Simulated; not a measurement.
# Ca (sc type): how the settings move a single-point run

Aim: see which settings change the result for Ca (sc type), by how much, and at what cost.

Program: an electronic-structure code. Level of theory: reference: DFT, PBEsol, all-electron LAPW, scalar-relativistic. These are calculated values, not measurements.

1 further run of the same task is left out (it didn't finish). Runs told in other sessions of the task aren't counted.

### 1 The starting structure

It takes space group Pm-3m (No. 221, cubic). Conventional cell: a = 2.920 Å, b = 2.920 Å, c = 2.920 Å, α = 90.00°, β = 90.00°, γ = 90.00°. Ca (site symmetry m-3m) is surrounded by 6 Ca at 2.92 Å.

As a file:

```
Ca
1.0
     2.92004    0.00000    0.00000
     0.00000    2.92004    0.00000
     0.00000    0.00000    2.92004
Ca
1
Cartesian
  0.0000 0.0000 0.0000
```

### 2 Baseline

Contents of input.yaml:

```yaml
crystal:
  lattice:
    - [2.9200424506, 0.0, 0.0]
    - [0.0, 2.9200424506, 0.0]
    - [0.0, 0.0, 2.9200424506]
  atoms:
    - { symbol: Ca, position: [0.0, 0.0, 0.0] }
kpoints:
  mp_grid: { grid: [11, 11, 11] }
scf:
  occupations: { method: fermi_dirac, width: 0.08 }
hamiltonian:
  xc: pbesol
  pseudopotentials: { kind: all_electron, lapw: { basis_error: 0.001 } }
output:
  forces: true
  stress: true
  eigenvalues: true
  populations: true
```

The run is started by

```console
> dft run input.yaml --threads 1 --pin off --max-ram 2048MiB --backend cpu --events-out ev --progress --plain --runs-dir out
```

From the output:

```text
[...]
Basis set: ecut = 173.14510339201422 eV, 123 PW (Γ), exchange–correlation at level 2
[...]
k-points: 56 of 1331
[...]
SCF iter   1: F=—  HF=-18490.500952 eV  |F-HF|=—  |Δ(HF+E_count)|=         —  Δρ=1.15e-2  dr2=4.18e-2  ethr=4.18e-4  ⟨swp⟩=3.0  Hψ=3795  notcnv=0
preconditioner: auto → none  [metal: Δε(μ)=0.303 eV  Ē_g=4.398 eV  σ=0.080 eV  W_gap=0.48  n_scr=6 (ndim 8)  ℏωp=10.5 eV  f_vac=0.000  D(μ)=0.14/eV (n_scr^D=0)  sad-step TF]
SCF iter   2: F=—  HF=-18490.505700 eV  |F-HF|=—  |Δ(HF+E_count)|=   4.75e-3  Δρ=8.36e-3  dr2=2.46e-2  ethr=4.18e-4  ⟨swp⟩=2.0  Hψ=1533  notcnv=0
[...]
SCF iter   5: F=—  HF=-18490.507273 eV  |F-HF|=—  |Δ(HF+E_count)|=   2.49e-6  Δρ=1.53e-5  dr2=7.25e-8  ethr=8.35e-8  ⟨swp⟩=2.2  Hψ=1547  notcnv=0
SCF iter   6: F=-18490.507272 eV  HF=-18490.507272 eV  |F-HF|=6.29e-10  |Δ(HF+E_count)|=   2.24e-7  Δρ=9.43e-7  dr2=1.17e-10  ethr=7.25e-10  ⟨swp⟩=3.0  Hψ=1610  notcnv=0
[...]
SCF converged after 6 iterations
Free energy (F): -18490.507272 eV
[...]
E sigma→0 (E₀):  -18490.505522 eV
[...]
Fermi energy:    9.889941 eV
[...]
  P = ⅓ Tr σ = 12.9495 GPa (129.495 kbar)
[...]
```

Wall time 3.1 s (1 thread of Arm Neoverse V1, shared host); peak memory 0.21 GiB.

### 3 Variant: occupations.method tetrahedron_uncorrected, dr2_threshold 1.0e-11, width left out

input.yaml, as its differences from that of step 2:

```diff
@@ -10,3 +10,4 @@
 scf:
-  occupations: { method: fermi_dirac, width: 0.08 }
+  occupations: { method: tetrahedron_uncorrected }
+  convergence: { dr2_threshold: 1.0e-11 }
 hamiltonian:
```

The run is started by

```console
> dft run input.yaml --threads 1 --pin off --max-ram 2048MiB --backend cpu --events-out ev --progress --plain --runs-dir out
```

The program printed (excerpt; [...] marks lines left out):

```text
Ca: projections on atomic orbitals take those of the free atom 1s2 2s2 2p6 3s2 3p6 4s2, of charge +0.00 (hamiltonian.pseudopotentials.projection_atoms)
LAPW: plane waves up to 6.741 Å⁻¹, error target 1.0e-3 eV per atom; small_component_spin mean_spin; Ca in spheres of 1.460 Å, 10 of its electrons in bands, Dirac shells []
[...]
Pseudopotentials: kind: all_electron
Pseudopotential: Ca, LAPW, valence charge 10, Koelling and Harmon's equation, gaussian nucleus
Functional definition: PBEsol
[...]
davidson cushion auto → on  (no smearing: the cushion is to keep the highest requested band from converging to the state above it; pin scf.eigensolver.cushion to override)
Crystal: 1 atoms, lattice volume = 24.898 Å³
Basis set: ecut = 173.14510339201422 eV, 123 PW (Γ), exchange–correlation at level 2
Bands: 9, of which v1, the nominal top of the filled ones, is band 5 counted from 1 (4 counted from 0)
Symmetry: 48 space group operations
Space group: Pm-3m (ITA 221), of the structure as read, at distance tolerance 2.9e-5 Å
k-points: 56 of 1331
[...]
SCF iter   1: F=—  HF=-18490.499542 eV  |F-HF|=—  |Δ(HF+E_count)|=         —  Δρ=1.16e-2  dr2=4.17e-2  ethr=4.17e-4  ⟨swp⟩=3.0  Hψ=3795  notcnv=0
[...]
the basis was enlarged: its passes take 120.0 KiB over the memory plan, 1 of 1 planned eigensolver slots
[...]
SCF iter   7: F=-18490.506010 eV  HF=-18490.506010 eV  |F-HF|=7.28e-12  |Δ(HF+E_count)|=  6.91e-10  Δρ=1.63e-8  dr2=5.40e-14  ethr=1.00e-12  ⟨swp⟩=3.0  Hψ=1990  notcnv=0
[...]
SCF converged after 7 iterations
Free energy (F): -18490.506010 eV
[...]
E sigma→0 (E₀):  -18490.506010 eV
Fermi energy:    9.877340 eV
[...]
--- Forces (eV/Å), atoms counted from 1 ---
  atom   1  Ca     0.00000000     0.00000000     0.00000000
[...]
--- Stress (GPa, compression-positive) ---
       12.865261       0.000000       0.000000
        0.000000      12.865261       0.000000
        0.000000       0.000000      12.865261
  P = ⅓ Tr σ = 12.8653 GPa (128.653 kbar)
--- Band table (eV; the first three rows and the last of 56) ---
  k-point 0: bands = ["-31.4552", "-12.0010", "-12.0010", "-12.0010", "5.4018", "10.3167", "10.3167", "16.0741", "16.0741"]
[...]
--- Löwdin populations: 1 site ---
  site symbol       q [e]
     0     Ca     19.0580
  spilling = 0.047099 (of n_electrons = 20.000000)
```

Wall time 3.1 s (1 thread of Arm Neoverse V1, shared host); peak memory 0.21 GiB.

Changing the smearing and convergence setting leaves the energy as it was (-0.5 meV/atom). Cost: 7 SCF cycles against 6.

### 4 Changing settings: mp_grid.grid [16, 16, 16], lower_state_search standard

input.yaml, as its differences from that of step 2:

```diff
@@ -8,5 +8,6 @@
 kpoints:
-  mp_grid: { grid: [11, 11, 11] }
+  mp_grid: { grid: [16, 16, 16] }
 scf:
   occupations: { method: fermi_dirac, width: 0.08 }
+  lower_state_search: standard
 hamiltonian:
```

The run is started by

```console
> dft run input.yaml --threads 1 --pin off --max-ram 2048MiB --backend cpu --events-out ev --progress --plain --runs-dir out
```

The program printed (excerpt; [...] marks lines left out):

```text
Ca: projections on atomic orbitals take those of the free atom 1s2 2s2 2p6 3s2 3p6 4s2, of charge +0.00 (hamiltonian.pseudopotentials.projection_atoms)
LAPW: plane waves up to 6.741 Å⁻¹, error target 1.0e-3 eV per atom; small_component_spin mean_spin; Ca in spheres of 1.460 Å, 10 of its electrons in bands, Dirac shells []
[...]
Pseudopotentials: kind: all_electron
Pseudopotential: Ca, LAPW, valence charge 10, Koelling and Harmon's equation, gaussian nucleus
Functional definition: PBEsol
[...]
Crystal: 1 atoms, lattice volume = 24.898 Å³
Basis set: ecut = 173.14510339201422 eV, 123 PW (Γ), exchange–correlation at level 2
Bands: 9, of which v1, the nominal top of the filled ones, is band 5 counted from 1 (4 counted from 0)
Symmetry: 48 space group operations
Space group: Pm-3m (ITA 221), of the structure as read, at distance tolerance 2.9e-5 Å
k-points: 165 of 4096
[...]
SCF iter   6: F=-18490.504758 eV  HF=-18490.504758 eV  |F-HF|=6.11e-10  |Δ(HF+E_count)|=   2.49e-7  Δρ=9.18e-7  dr2=1.14e-10  ethr=7.62e-10  ⟨swp⟩=3.0  Hψ=4715  notcnv=0
[...]
SCF converged after 6 iterations
Free energy (F): -18490.504758 eV
[...]
E sigma→0 (E₀):  -18490.502156 eV
Entropy (-TS):   -0.005203 eV (-5.203 meV/atom)
Fermi energy:    9.792068 eV
[...]
--- Forces (eV/Å), atoms counted from 1 ---
  atom   1  Ca    -0.00000000    -0.00000000     0.00000000
[...]
--- Stress (GPa, compression-positive) ---
       13.094842       0.000000       0.000000
        0.000000      13.094842       0.000000
        0.000000       0.000000      13.094842
  P = ⅓ Tr σ = 13.0948 GPa (130.948 kbar)
--- Band table (eV; the first three rows and the last of 165) ---
  k-point 0: bands = ["-31.4588", "-12.0044", "-12.0044", "-12.0044", "5.4011", "10.3137", "10.3137", "16.0714", "16.0714"]
[...]
--- Löwdin populations: 1 site ---
  site symbol       q [e]
     0     Ca     19.0548
  spilling = 0.047259 (of n_electrons = 20.000000)
```

It took 7.9 s on 1 thread of Arm Neoverse V1, shared host; peak memory 0.26 GiB.

Changing the k-point mesh and search for lower states moves the energy by +2.5 meV/atom, and the gap on the mesh closes (it was 0.18 eV). A gap read on a mesh depends on which points the mesh holds, and a coarse mesh shifts the density too. Cost: 7.9 s against 3.1 s.

### 5 Comparison

| run | ending | energy change | pressure (GPa) | gap (eV) | force (eV/Å) | cycles | time |
| --- | --- | --- | --- | --- | --- | --- | --- |
| reference | converged | 0 | 12.9 | 0.18 | 0.00 | 6 | 3.1 s |
| 1: occupations.method tetrahedron_uncorrected, dr2_threshold 1.0e-11, width left out | converged | -0.5 meV/atom (σ→0) | 12.9 | 0.18 | 0.00 | 7 | 3.1 s |
| 2: mp_grid.grid [16, 16, 16], lower_state_search standard | converged | +2.5 meV/atom | 13.1 | 0.00 | 0.00 | 6 | 7.9 s |

Residual by cycle in the longest SCF loop of each run; runs are numbered as in the table. The quantity is the density residual dr2, in eV.

| cycle | reference | run 1 | run 2 |
| --- | --- | --- | --- |
| 1 | 0.0418 | 0.0417 | 0.0422 |
| 2 | 0.0246 | 0.00987 | 0.0248 |
| 3 | 3.0e-5 | 3.7e-6 | 2.7e-5 |
| 4 | 8.3e-6 | 4.0e-7 | 8.2e-6 |
| 5 | 7.2e-8 | 1.5e-9 | 7.6e-8 |
| 6 | 1.2e-10 | 7.6e-11 | 1.1e-10 |
| 7 | - | 5.4e-14 | - |

What this shows: The pressure spans 12.9 to 13.1 GPa over the reference and the converged variants. The gap spans 0.00 to 0.18 eV over the reference and the converged variants (gaps read on unlike meshes, which can miss the band edges). Of the variants the dearest is «mp_grid.grid [16, 16, 16], lower_state_search standard» (7.9 s), the cheapest «occupations.method tetrahedron_uncorrected, dr2_threshold 1.0e-11, width left out» (3.1 s), on a shared host. The structure is not at rest: the sound run finds 13 GPa, so these are no properties of the relaxed crystal. 
